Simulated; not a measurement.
**Ti3B4: from a guess to a relaxed structure**

Where does this trial cell of Ti3B4 go when cell and atoms are let free?

Computed with an electronic-structure code (DFT PBE, scalar-relativistic, plane waves, PAW, unless a step's input says otherwise).

### Step 1. The starting structure

It takes space group Pm-3m (No. 221, cubic). Conventional cell: a = 4.368 Å, b = 4.368 Å, c = 4.368 Å, α = 90.00°, β = 90.00°, γ = 90.00°. Around Ti (site symmetry 4/mmm) lie 6 B at 2.18 Å. B (site symmetry 4/mmm) has 4 Ti at 2.18 Å in its first shell of neighbours. B (site symmetry m-3m) has 6 Ti at 2.18 Å in its first shell of neighbours.

Structure file:

```cif
data_structure
_symmetry_space_group_name_H-M 'Pm-3m'
_symmetry_Int_Tables_number 221
_cell_length_a 4.3683
_cell_length_b 4.3683
_cell_length_c 4.3683
_cell_angle_alpha 90.000
_cell_angle_beta 90.000
_cell_angle_gamma 90.000
_cell_volume 83.36
loop_
_atom_site_label
_atom_site_type_symbol
_atom_site_symmetry_multiplicity
_atom_site_Wyckoff_symbol
_atom_site_fract_x
_atom_site_fract_y
_atom_site_fract_z
_atom_site_occupancy
Ti1 Ti 3 d 0.50000 0.00000 0.00000 1
B1 B 3 c 0.00000 0.50000 0.50000 1
B2 B 1 a 0.00000 0.00000 0.00000 1
```

The cell is invented: random cell by space group and Wyckoff sites (Pm-3m, No. 221). The dimensions are guesses.

### Step 2. A first look at the guess

The input, input.yaml:

```yaml
crystal:
  lattice:
    - [4.36831344, 0.0, 0.0]
    - [0.0, 4.36831344, 0.0]
    - [0.0, 0.0, 4.36831344]
  atoms:
    - { symbol: Ti, position: [0.5, 0.0, 0.0] }
    - { symbol: Ti, position: [0.0, 0.5, 0.0] }
    - { symbol: Ti, position: [0.0, 0.0, 0.5] }
    - { symbol: B, position: [0.0, 0.5, 0.5] }
    - { symbol: B, position: [0.5, 0.0, 0.5] }
    - { symbol: B, position: [0.5, 0.5, 0.0] }
    - { symbol: B, position: [0.0, 0.0, 0.0] }
basis:
  ecutwfc: 420
kpoints:
  mp_grid: { grid: [4, 4, 4] }
hamiltonian:
  xc: pbe
scf:
  occupations: { method: gaussian, width: 0.1 }
  lower_state_search: "off"
output:
  forces: true
  stress: true
  eigenvalues: true
```

On the command line:

```
dft run input.yaml --threads 1 --pin off --max-ram 2560MiB --backend cpu --events-out ev --progress --plain --runs-dir out
```

The log of the run, cut to the lines that bear on the results:

```text
[...]
SCF converged after 7 iterations
Free energy (F): -8119.115028 eV
[...]
E sigma→0 (E₀):  -8119.101610 eV
Entropy (-TS):   -0.026836 eV (-3.834 meV/atom)
Fermi energy:    10.400220 eV
[...]
--- Forces (eV/Å), atoms counted from 1 ---
  atom   1  Ti     0.00000000    -0.00000000    -0.00000000
  atom   2  Ti     0.00000000     0.00000000     0.00000000
  atom   3  Ti     0.00000000     0.00000000     0.00000000
  atom   4  B      0.00000000    -0.00000000    -0.00000000
  atom   5  B     -0.00000000    -0.00000000     0.00000000
  atom   6  B      0.00000000     0.00000000     0.00000000
  atom   7  B      0.00000000     0.00000000     0.00000000
[...]
--- Stress (GPa, compression-positive) ---
       14.656847      -0.000000       0.000000
        0.000000      14.656847      -0.000000
        0.000000       0.000000      14.656847
  P = ⅓ Tr σ = 14.6568 GPa (146.568 kbar)
--- Band table (eV; the first three rows and the last of 10) ---
[...]
```

Run time: 3.9 s. Hardware: 1 thread of Intel Xeon at 2.50GHz (Skylake/Cascade Lake), shared host; peak memory 0.35 GiB.

The probe gives pressure 14.7 GPa, largest force 0.00 eV/Å, gap on this mesh none (metal). A cheap, loose relaxation comes first.

### Step 3. A loose first relaxation

input.yaml, as its differences from that of step 2:

```diff
@@ -26 +26,6 @@
   eigenvalues: true
+relax:
+  adjacent_minimum: "off"
+  f_tol: 0.04
+  max_steps: 70
+  cell: { stress_tol: 0.4 }
```

On the command line:

```
dft run input.yaml --threads 1 --pin off --max-ram 2560MiB --backend cpu --events-out ev --progress --plain --runs-dir out
```

The log of the run:

```text
Warning: RAYON_NUM_THREADS=1 ignored (pool sized by the plan → 1); use --threads N
Engine: dft, x86_64-unknown-linux-gnu
Pseudopotentials: kind: paw
Pseudopotential: Ti, paw, valence charge 12, recommended cutoff 420 eV (normal), Ti.paw
Pseudopotential: B, paw, valence charge 3, recommended cutoff 420 eV (normal), B.paw
Functional definition: PBE
  parameter kappa = 0.804
  parameter beta = 0.06672455060314922
  exchange = pbe_x(kappa = kappa, mu = beta*pi^2/3)
  correlation = pbe_c(beta = beta)
Crystal: 7 atoms, lattice volume = 83.357 Å³
Basis set: ecut = 420 eV, 1647 PW (Γ), exchange–correlation on 60×60×60 points (8 copies of the dense FFT grid, shifted against one another)
Bands: 31, of which v1, the nominal top of the filled ones, is band 24 counted from 1 (23 counted from 0)
Symmetry: 48 space group operations
Space group: Pm-3m (ITA 221), of the structure as read, at distance tolerance 4.4e-5 Å
k-points: 10 of 64
Non-local potential: Ti, projectors of the file, l = 0: 3, l = 1: 2, l = 2: 3, l = 3: 1
Non-local potential: B, projectors of the file, l = 0: 2, l = 1: 2, l = 2: 1
PAW form: soft (Blöchl's): semilocal exchange-correlation on the pseudo side does not see the compensation charge
PAW one-centre angular grid: Ti, 590 points (default); XC on 64 Gauss nodes
PAW one-centre angular grid: B, 110 points (default); XC on 64 Gauss nodes
Initial density: superposition of atomic densities (neutral atoms: chi_scale 0, normalization atom), corrected by the library's trained network
Initial wavefunctions: pseudopotential atomic-orbital guess
Functional: x = pbe(κ = 0.804, μ = 0.2195149727645171), c = pbe(β = 0.06672455060314922)
SCF iter   1: F=—  HF=-8119.127823 eV  |F-HF|=—  |Δ(HF+E_count)|=         —  Δρ=7.16e-3  dr2=6.87e-2  ethr=1.77e-3  ⟨swp⟩=4.0  Hψ=1225  notcnv=0
preconditioner: auto → Kerker (q_TF=auto, 2.489 Å⁻¹)  [metal: Δε(μ)=0.091 eV  Ē_g=4.970 eV  σ=0.100 eV  W_gap=0.47  n_scr=18 (ndim 8)  ℏωp=19.9 eV  f_vac=0.003  D(μ)=5.08/eV (n_scr^D=56)]
SCF iter   2: F=—  HF=-8119.118119 eV  |F-HF|=—  |Δ(HF+E_count)|=   9.70e-3  Δρ=3.87e-3  dr2=1.89e-2  ethr=1.43e-4  ⟨swp⟩=1.2  Hψ=392  notcnv=0
SCF iter   3: F=—  HF=-8119.115002 eV  |F-HF|=—  |Δ(HF+E_count)|=   3.12e-3  Δρ=6.68e-4  dr2=4.24e-4  ethr=3.93e-5  ⟨swp⟩=2.0  Hψ=404  notcnv=0
SCF iter   4: F=—  HF=-8119.114992 eV  |F-HF|=—  |Δ(HF+E_count)|=   9.57e-6  Δρ=2.39e-4  dr2=8.35e-5  ethr=8.83e-7  ⟨swp⟩=2.0  Hψ=422  notcnv=0
SCF iter   5: F=—  HF=-8119.115022 eV  |F-HF|=—  |Δ(HF+E_count)|=   2.97e-5  Δρ=8.86e-5  dr2=1.36e-5  ethr=1.74e-7  ⟨swp⟩=2.1  Hψ=412  notcnv=0
SCF iter   6: F=—  HF=-8119.115028 eV  |F-HF|=—  |Δ(HF+E_count)|=   5.78e-6  Δρ=2.96e-5  dr2=1.18e-6  ethr=2.83e-8  ⟨swp⟩=2.0  Hψ=390  notcnv=0
SCF iter   7: F=-8119.115028 eV  HF=-8119.115028 eV  |F-HF|=2.58e-8  |Δ(HF+E_count)|=   8.60e-7  Δρ=6.51e-6  dr2=2.77e-8  ethr=2.08e-10  ⟨swp⟩=6.4  Hψ=1252  notcnv=0
SCF 1 converged in 7 iterations: F = -8119.115028 eV  dr2 = 2.77e-8
relax step   1: F+E_penalty+E_count = -8119.11502845 eV  Δ(F+E_penalty+E_count) = +0.000e0 eV  max|allowed force component| = 1.943e-29 eV/Å  Δτ_max = 0.0000 Å  P = +14.657 GPa  Ω = 83.357 Å³  (7 SCF iters, dr2 threshold 1.00e-7 eV, accepted)
Crystal: 7 atoms, lattice volume = 89.902 Å³
Basis set: ecut = 420 eV, 1791 PW (Γ), exchange–correlation on 60×60×60 points (8 copies of the dense FFT grid, shifted against one another)
Initial density: handed on by an earlier stage of this run
Initial wavefunctions: those handed on with the density
iter 1 solved again at ethr=3.40e-4 eV; its pass at ethr=3.10e-3 eV (dr2=1.63e-1 eV) is discarded
SCF iter   1: F=—  HF=-8119.474124 eV  |F-HF|=—  |Δ(HF+E_count)|=         —  Δρ=7.81e-3  dr2=1.63e-1  ethr=3.40e-4  ⟨swp⟩=1.0  Hψ=1766  notcnv=0
preconditioner: auto → Kerker (q_TF=auto, 2.457 Å⁻¹)  [metal: Δε(μ)=0.023 eV  Ē_g=4.726 eV  σ=0.100 eV  W_gap=0.13  n_scr=26 (ndim 8)  ℏωp=19.2 eV  f_vac=0.008  D(μ)=5.38/eV (n_scr^D=56)]
SCF iter   2: F=—  HF=-8119.450717 eV  |F-HF|=—  |Δ(HF+E_count)|=   2.34e-2  Δρ=4.08e-3  dr2=4.85e-2  ethr=3.40e-4  ⟨swp⟩=1.5  Hψ=317  notcnv=0
preconditioner: auto → Resta (q_TF=auto, 2.457 Å⁻¹)  ε∞=17.4  [insulator: Δε(μ)=0.135 eV  Ē_g=4.740 eV  σ=0.100 eV  W_gap=0.52  n_scr=26 (ndim 8)  ℏωp=19.2 eV  f_vac=0.008  D(μ)=5.69/eV (n_scr^D=56)  ε∞_Penn≈17.4]
SCF iter   3: F=—  HF=-8119.441117 eV  |F-HF|=—  |Δ(HF+E_count)|=   9.60e-3  Δρ=1.27e-3  dr2=3.27e-3  ethr=1.01e-4  ⟨swp⟩=2.0  Hψ=387  notcnv=0
SCF iter   4: F=—  HF=-8119.440783 eV  |F-HF|=—  |Δ(HF+E_count)|=   3.33e-4  Δρ=6.30e-4  dr2=7.89e-4  ethr=6.81e-6  ⟨swp⟩=2.0  Hψ=427  notcnv=0
SCF iter   5: F=—  HF=-8119.440894 eV  |F-HF|=—  |Δ(HF+E_count)|=   1.10e-4  Δρ=2.17e-4  dr2=4.73e-5  ethr=1.64e-6  ⟨swp⟩=2.0  Hψ=426  notcnv=0
SCF iter   6: F=—  HF=-8119.441175 eV  |F-HF|=—  |Δ(HF+E_count)|=   2.82e-4  Δρ=5.47e-5  dr2=2.96e-6  ethr=9.86e-8  ⟨swp⟩=2.0  Hψ=422  notcnv=0
SCF iter   7: F=-8119.441182 eV  HF=-8119.441182 eV  |F-HF|=1.92e-7  |Δ(HF+E_count)|=   6.14e-6  Δρ=1.26e-5  dr2=1.11e-7  ethr=1.46e-9  ⟨swp⟩=5.8  Hψ=1178  notcnv=0
SCF 2 converged in 7 iterations: F = -8119.441182 eV  dr2 = 1.11e-7
relax step   2: F+E_penalty+E_count = -8119.44118175 eV  Δ(F+E_penalty+E_count) = -3.262e-1 eV  max|allowed force component| = 4.667e-29 eV/Å  Δτ_max = 0.0000 Å  P = +2.190 GPa  Ω = 89.902 Å³  energy of the carried Pulay correction = -3.688e-3 eV  (7 SCF iters, dr2 threshold 7.00e-7 eV, accepted)
Crystal: 7 atoms, lattice volume = 91.158 Å³
iter 1 solved again at ethr=1.02e-5 eV; its pass at ethr=3.10e-3 eV (dr2=4.88e-3 eV) is discarded
SCF iter   1: F=—  HF=-8119.450713 eV  |F-HF|=—  |Δ(HF+E_count)|=         —  Δρ=1.37e-3  dr2=4.91e-3  ethr=1.02e-5  ⟨swp⟩=1.3  Hψ=1532  notcnv=0
preconditioner: auto → Kerker (q_TF=auto, 2.452 Å⁻¹)  [metal: Δε(μ)=0.118 eV  Ē_g=4.700 eV  σ=0.100 eV  W_gap=0.49  n_scr=26 (ndim 8)  ℏωp=19.1 eV  f_vac=0.004  D(μ)=5.95/eV (n_scr^D=80)]
SCF iter   2: F=—  HF=-8119.449996 eV  |F-HF|=—  |Δ(HF+E_count)|=   7.17e-4  Δρ=6.97e-4  dr2=1.41e-3  ethr=1.02e-5  ⟨swp⟩=1.8  Hψ=331  notcnv=0
SCF iter   3: F=—  HF=-8119.449712 eV  |F-HF|=—  |Δ(HF+E_count)|=   2.85e-4  Δρ=2.35e-4  dr2=1.28e-4  ethr=2.94e-6  ⟨swp⟩=2.0  Hψ=375  notcnv=0
SCF iter   4: F=—  HF=-8119.449931 eV  |F-HF|=—  |Δ(HF+E_count)|=   2.19e-4  Δρ=1.14e-4  dr2=2.93e-5  ethr=2.67e-7  ⟨swp⟩=2.2  Hψ=414  notcnv=0
SCF iter   5: F=—  HF=-8119.449934 eV  |F-HF|=—  |Δ(HF+E_count)|=   3.04e-6  Δρ=4.27e-5  dr2=1.91e-6  ethr=6.11e-8  ⟨swp⟩=2.0  Hψ=426  notcnv=0
SCF iter   6: F=-8119.449936 eV  HF=-8119.449936 eV  |F-HF|=1.87e-7  |Δ(HF+E_count)|=   2.22e-6  Δρ=1.14e-5  dr2=1.40e-7  ethr=1.46e-9  ⟨swp⟩=5.5  Hψ=1273  notcnv=0
SCF 3 converged in 6 iterations: F = -8119.449936 eV  dr2 = 1.40e-7
relax step   3: F+E_penalty+E_count = -8119.44993618 eV  Δ(F+E_penalty+E_count) = -8.754e-3 eV  max|allowed force component| = 1.443e-29 eV/Å  Δτ_max = 0.0000 Å  P = +0.235 GPa  Ω = 91.158 Å³  energy of the carried Pulay correction = -4.364e-3 eV  (6 SCF iters, dr2 threshold 7.00e-7 eV, accepted)
Basis set: ecut = 420 eV, 1791 PW (Γ), exchange–correlation on 64×64×64 points (8 copies of the dense FFT grid, shifted against one another)
Initial wavefunctions: pseudopotential atomic-orbital guess (no wavefunctions were taken with the density)
iter 1 solved again at ethr=1.17e-8 eV; its pass at ethr=3.10e-3 eV (dr2=5.61e-6 eV) is discarded
SCF iter   1: F=—  HF=-8119.455122 eV  |F-HF|=—  |Δ(HF+E_count)|=         —  Δρ=3.17e-4  dr2=4.44e-6  ethr=1.17e-8  ⟨swp⟩=3.7  Hψ=2136  notcnv=0
preconditioner: auto → Kerker (q_TF=auto, 2.452 Å⁻¹)  [metal: Δε(μ)=0.111 eV  Ē_g=4.705 eV  σ=0.100 eV  W_gap=0.46  n_scr=26 (ndim 8)  ℏωp=19.1 eV  f_vac=0.004  D(μ)=6.05/eV (n_scr^D=80)]
SCF iter   2: F=—  HF=-8119.455390 eV  |F-HF|=—  |Δ(HF+E_count)|=   2.68e-4  Δρ=1.62e-4  dr2=9.88e-7  ethr=9.25e-9  ⟨swp⟩=2.1  Hψ=416  notcnv=0
SCF iter   3: F=—  HF=-8119.455500 eV  |F-HF|=—  |Δ(HF+E_count)|=   1.10e-4  Δρ=1.37e-5  dr2=3.36e-8  ethr=2.06e-9  ⟨swp⟩=2.0  Hψ=429  notcnv=0
SCF iter   4: F=—  HF=-8119.455501 eV  |F-HF|=—  |Δ(HF+E_count)|=   5.70e-7  Δρ=2.68e-6  dr2=9.33e-9  ethr=7.01e-11  ⟨swp⟩=2.0  Hψ=429  notcnv=0
iter 5 did not close the SCF: its close was put off for the readings that it lacked (scf_convergence_deferred on its scf_iter line)
SCF iter   5: F=-8119.455501 eV  HF=-8119.455501 eV  |F-HF|=4.19e-10  |Δ(HF+E_count)|=   1.65e-8  Δρ=9.55e-7  dr2=1.78e-9  ethr=1.94e-11  ⟨swp⟩=2.0  Hψ=421  notcnv=0
SCF iter   6: F=-8119.455501 eV  HF=-8119.455501 eV  |F-HF|=1.46e-11  |Δ(HF+E_count)|=   1.10e-9  Δρ=1.96e-7  dr2=4.00e-11  ethr=3.71e-12  ⟨swp⟩=2.2  Hψ=889  notcnv=0
SCF 4 converged in 6 iterations: F = -8119.455501 eV  dr2 = 4.00e-11
relax step   4: F+E_penalty+E_count = -8119.45550073 eV  Δ(F+E_penalty+E_count) = -5.565e-3 eV  max|allowed force component| = 5.043e-29 eV/Å  Δτ_max = 0.0000 Å  P = +0.304 GPa  Ω = 91.158 Å³  stress off target by 3.04e-1 GPa  SCF on the basis re-selected at this cell (its energy is not comparable with the rows above)  (6 SCF iters)
basis re-selected at this cell: Δ(F+E_penalty+E_count) = -5.565e-3 eV, ΔP = +0.069 GPa vs the last step (what re-selecting the basis moved, of the pressure what is left beyond the Pulay correction that the steps carried, after the strain that the cell walked since its last selection, with what the two solves' SCF thresholds leave and, on support functions, any second-order correction that the steps lacked; it is no measure of the basis error at this ecutwfc). The dense FFT grid was sized anew with the basis: this SCF ran on 32×32×32 points, the steps before it on 30×30×30, so part of this shift can come from that change (see relax.cell in the input reference). This SCF's stress stands 3.04e-1 GPa from its target on what of the cell is left free (relax.cell.stress_tol is 4.00e-1 GPa) and its largest allowed force component is 5.04e-29 eV/Å (relax.f_tol is 4.00e-2 eV/Å): within both
SCF converged after 6 iterations
Free energy (F): -8119.455501 eV
Harris-Foulkes:  -8119.455501 eV  (|F-HF|=1.46e-11)
Internal energy: -8119.425254 eV  (E = F + TS)
E sigma→0 (E₀):  -8119.440377 eV
Entropy (-TS):   -0.030247 eV (-4.321 meV/atom)
Fermi energy:    9.267448 eV
--- Per-component energies (eV) ---
  E_band       = -537.059655
  E_kinetic    = 989.761345
  E_local      = -3242.752548  (includes V_loc(G=0)·N_el)
  E_nonlocal   = 74.313473
  E_hartree    = 1336.930640
  E_xc         = -415.493194
  E_vxc        = -511.281526  (∫ρ·V_xc dr)
  E_paw        = -3455.567994  (= ΣΔE_a)
  E_vpaw       = -520.961880  (= ΣTr[D̂ρ^β])
  E_aug_tail   = 0.000400  (compensation charges beyond the density's cutoff)
  E_ewald      = -3406.617377
  E_smearing   = -0.030247  (= −TS)
  E_closure    = 0.000000  (closes the sum)
  Σ components = -8119.455501   (vs F -8119.455501, Δ=0.00e0)
--- Forces (eV/Å), atoms counted from 1 ---
  atom   1  Ti    -0.00000000     0.00000000    -0.00000000
  atom   2  Ti     0.00000000     0.00000000    -0.00000000
  atom   3  Ti    -0.00000000    -0.00000000     0.00000000
  atom   4  B     -0.00000000    -0.00000000     0.00000000
  atom   5  B      0.00000000    -0.00000000     0.00000000
  atom   6  B     -0.00000000    -0.00000000     0.00000000
  atom   7  B      0.00000000     0.00000000     0.00000000
  max |Σ_I F_I| component: 5.93e-29 eV/Å
--- Stress (GPa, compression-positive) ---
        0.304342       0.000000      -0.000000
        0.000000       0.304342       0.000000
       -0.000000       0.000000       0.304342
  P = ⅓ Tr σ = 0.3043 GPa (3.043 kbar)
--- Band table (eV; the first three rows and the last of 10) ---
  k-point 0: bands = ["-46.6184", "-46.5738", "-46.5738", "-22.9969", "-22.9969", "-22.9969", "-22.8941", "-22.8941", "-22.8941", "-22.7649", "-22.7649", "-22.7649", "0.4858", "3.4223", "4.0983", "4.0983", "7.5030", "7.5030", "7.5030", "9.1601", "9.1601", "9.1601", "11.3748", "11.3748", "11.3748", "11.5002", "11.5002", "11.5002", "11.6616", "11.6616", "11.6616"]
  k-point 1: bands = ["-46.6128", "-46.5796", "-46.5739", "-22.9801", "-22.9801", "-22.9701", "-22.8995", "-22.8995", "-22.8944", "-22.7937", "-22.7763", "-22.7763", "0.9203", "3.3384", "3.8751", "4.4497", "7.3707", "7.5830", "7.5830", "8.6179", "8.6179", "9.2992", "9.5178", "9.5928", "10.8866", "10.8866", "11.2935", "11.4064", "11.4064", "11.7909", "11.8722"]
  k-point 2: bands = ["-46.6036", "-46.5888", "-46.5739", "-22.9567", "-22.9567", "-22.9288", "-22.9106", "-22.9106", "-22.8947", "-22.8369", "-22.7884", "-22.7884", "1.8676", "2.3417", "4.0448", "4.9376", "7.7576", "7.8094", "7.8094", "8.0369", "8.0567", "8.0567", "8.3022", "9.4716", "10.5865", "10.5865", "11.0545", "11.3285", "11.3355", "11.3355", "11.8947"]
  k-point 9: bands = ["-46.5888", "-46.5888", "-46.5888", "-23.0311", "-23.0081", "-23.0081", "-23.0081", "-22.8125", "-22.8125", "-22.8125", "-22.7364", "-22.7364", "4.4232", "4.6343", "4.6343", "4.6343", "5.3948", "5.3948", "5.3948", "5.7573", "7.9829", "7.9829", "7.9829", "8.4698", "8.4698", "8.4698", "11.1876", "11.1876", "12.6064", "12.6064", "12.6064"]
--- Relaxed structure (3 steps of the walk, 3 accepted, 1 SCFs on fresh bases) ---
  F+E_penalty+E_count = -8119.45550073 eV   max|allowed force component| = 5.043e-29 eV/Å   (the final SCF, on the basis selected at the relaxed cell)
  cell:  # Å, volume = 91.1584 Å³
    - [4.500549868740984, -2.8888949165808538e-34, 1.6691392851356043e-33]
    - [2.246918268451775e-34, 4.500549868740984, -1.2839532962581572e-34]
    - [1.6691392851356043e-33, -1.2839532962581572e-34, 4.500549868740984]
  atoms:
    - { symbol: Ti, position: [0.49999999999999994, -7.38091055178543e-38, -6.560809378275526e-38] }
    - { symbol: Ti, position: [2.5587156580543267e-36, 0.49999999999999994, 2.2142731657100536e-37] }
    - { symbol: Ti, position: [2.5587156580576677e-36, -2.460303517351125e-37, 0.49999999999999994] }
    - { symbol: B, position: [-1.115337594623808e-36, 0.49999999999999994, 0.49999999999999994] }
    - { symbol: B, position: [0.49999999999999994, -1.0251264658163223e-37, 0.49999999999999994] }
    - { symbol: B, position: [0.49999999999999994, 0.49999999999999994, 1.6402023448354097e-37] }
    - { symbol: B, position: [3.4772289712430755e-36, 1.8452276378880304e-37, -6.560809379275193e-38] }
```

Run time: 16 s. Hardware: 1 thread of Intel Xeon at 2.50GHz (Skylake/Cascade Lake), shared host; peak memory 0.38 GiB.

Relaxation path:

| step | energy from step 1 (eV/cell) | largest force component (eV/Å) | pressure (GPa) | volume (Å³) |
| --- | --- | --- | --- | --- |
| 1 | 0.0000 | 0.0000 | 14.66 | 83.36 |
| 2 | -0.3262 | 0.0000 | 2.19 | 89.90 |
| 3 | -0.3349 | 0.0000 | 0.24 | 91.16 |
| 4 | -0.3405 | 0.0000 | 0.30 | 91.16 |

Step 1 is the start. Step 4 repeats the geometry before it on a plane-wave basis chosen anew for that cell, so its energy need not be comparable with the rows above.

|  | before | after | change |
| --- | --- | --- | --- |
| a (Å) | 4.368 | 4.501 | +3.0 % |
| b (Å) | 4.368 | 4.501 | +3.0 % |
| c (Å) | 4.368 | 4.501 | +3.0 % |
| volume (Å³/atom) | 11.91 | 13.02 | +9.4 % |
| shortest distance (Å) | 2.184 | 2.250 | +3.0 % |
| space group (0.01 Å) | Pm-3m | Pm-3m | same |

Forces and stress were held to the start's 48 operations: a distortion of lower symmetry was not tested.

### Step 4. Spin check on a coarse mesh

The input, input.yaml:

```yaml
crystal:
  lattice:
    - [4.5005498687, 0.0, 0.0]
    - [0.0, 4.5005498687, 0.0]
    - [0.0, 0.0, 4.5005498687]
  atoms:
    - { symbol: Ti, position: [0.5, 0.0, 0.0], spin: 1.0 }
    - { symbol: Ti, position: [0.0, 0.5, 0.0], spin: 1.0 }
    - { symbol: Ti, position: [0.0, 0.0, 0.5], spin: 1.0 }
    - { symbol: B, position: [0.0, 0.5, 0.5] }
    - { symbol: B, position: [0.5, 0.0, 0.5] }
    - { symbol: B, position: [0.5, 0.5, 0.0] }
    - { symbol: B, position: [0.0, 0.0, 0.0] }
basis:
  ecutwfc: 420
kpoints:
  mp_grid: { grid: [4, 4, 4] }
hamiltonian:
  xc: pbe
scf:
  occupations: { method: gaussian, width: 0.1 }
  lower_state_search: "off"
output:
  forces: true
  stress: true
  eigenvalues: true
  populations: true
magnetization:
  spin_polarized: true
```

On the command line:

```
dft run input.yaml --threads 1 --pin off --max-ram 2560MiB --backend cpu --events-out ev --progress --plain --runs-dir out
```

The log of the run, cut to the lines that bear on the results:

```text
[...]
SCF converged after 17 iterations
Magnetization: 0.0000 μB (24.0000 up, 24.0000 down)
Absolute magnetization: 0.0000 μB (∫|ρ↑−ρ↓|, with the PAW one-centre terms)
Spin contamination: 0.0000 ħ² per cell (⟨S²⟩ above its minimum at these occupations)
[...]
Free energy (F): -8119.455501 eV
[...]
E sigma→0 (E₀):  -8119.440377 eV
Entropy (-TS):   -0.030247 eV (-4.321 meV/atom)
Fermi energy:    9.267450 eV
[...]
--- Forces (eV/Å), atoms counted from 1 ---
  atom   1  Ti     0.00000000    -0.00000000     0.00000000
  atom   2  Ti     0.00000000     0.00000000     0.00000000
  atom   3  Ti     0.00000000     0.00000000     0.00000000
  atom   4  B      0.00000000     0.00000000     0.00000000
  atom   5  B      0.00000000    -0.00000000    -0.00000000
  atom   6  B      0.00000000    -0.00000000    -0.00000000
  atom   7  B     -0.00000000    -0.00000000     0.00000000
[...]
--- Stress (GPa, compression-positive) ---
        0.304342       0.000000       0.000000
        0.000000       0.304342      -0.000000
        0.000000       0.000000       0.304342
  P = ⅓ Tr σ = 0.3043 GPa (3.043 kbar)
--- Band table (eV; the first three rows and the last of 20) ---
[...]
--- Löwdin populations: 7 sites ---
  site symbol       q [e]    m [muB]
     0     Ti     11.2144    -0.0000
     1     Ti     11.2144    -0.0000
     2     Ti     11.2144    -0.0000
     3      B      3.4777     0.0000
     4      B      3.4777     0.0000
     5      B      3.4777     0.0000
     6      B      3.7795     0.0000
  spilling = 0.003004 (of n_electrons = 48.000000)
```

Wall time 16 s (1 thread of Intel Xeon at 2.50GHz (Skylake/Cascade Lake), shared host); peak memory 0.4 GiB.

Site by site:

```
atom  Löwdin electrons
 Ti1             11.21
 Ti2             11.21
 Ti3             11.21
  B4              3.48
  B5              3.48
  B6              3.48
  B7              3.78
```

The same cell is solved with trial moments on Ti. The largest site moment that stays is 0.00 μB and the cell's total 0.00 μB. The workflow keeps spin only above 0.25 μB on a site, so the next run goes without spin.

(Part 1 of 2 ends here.)
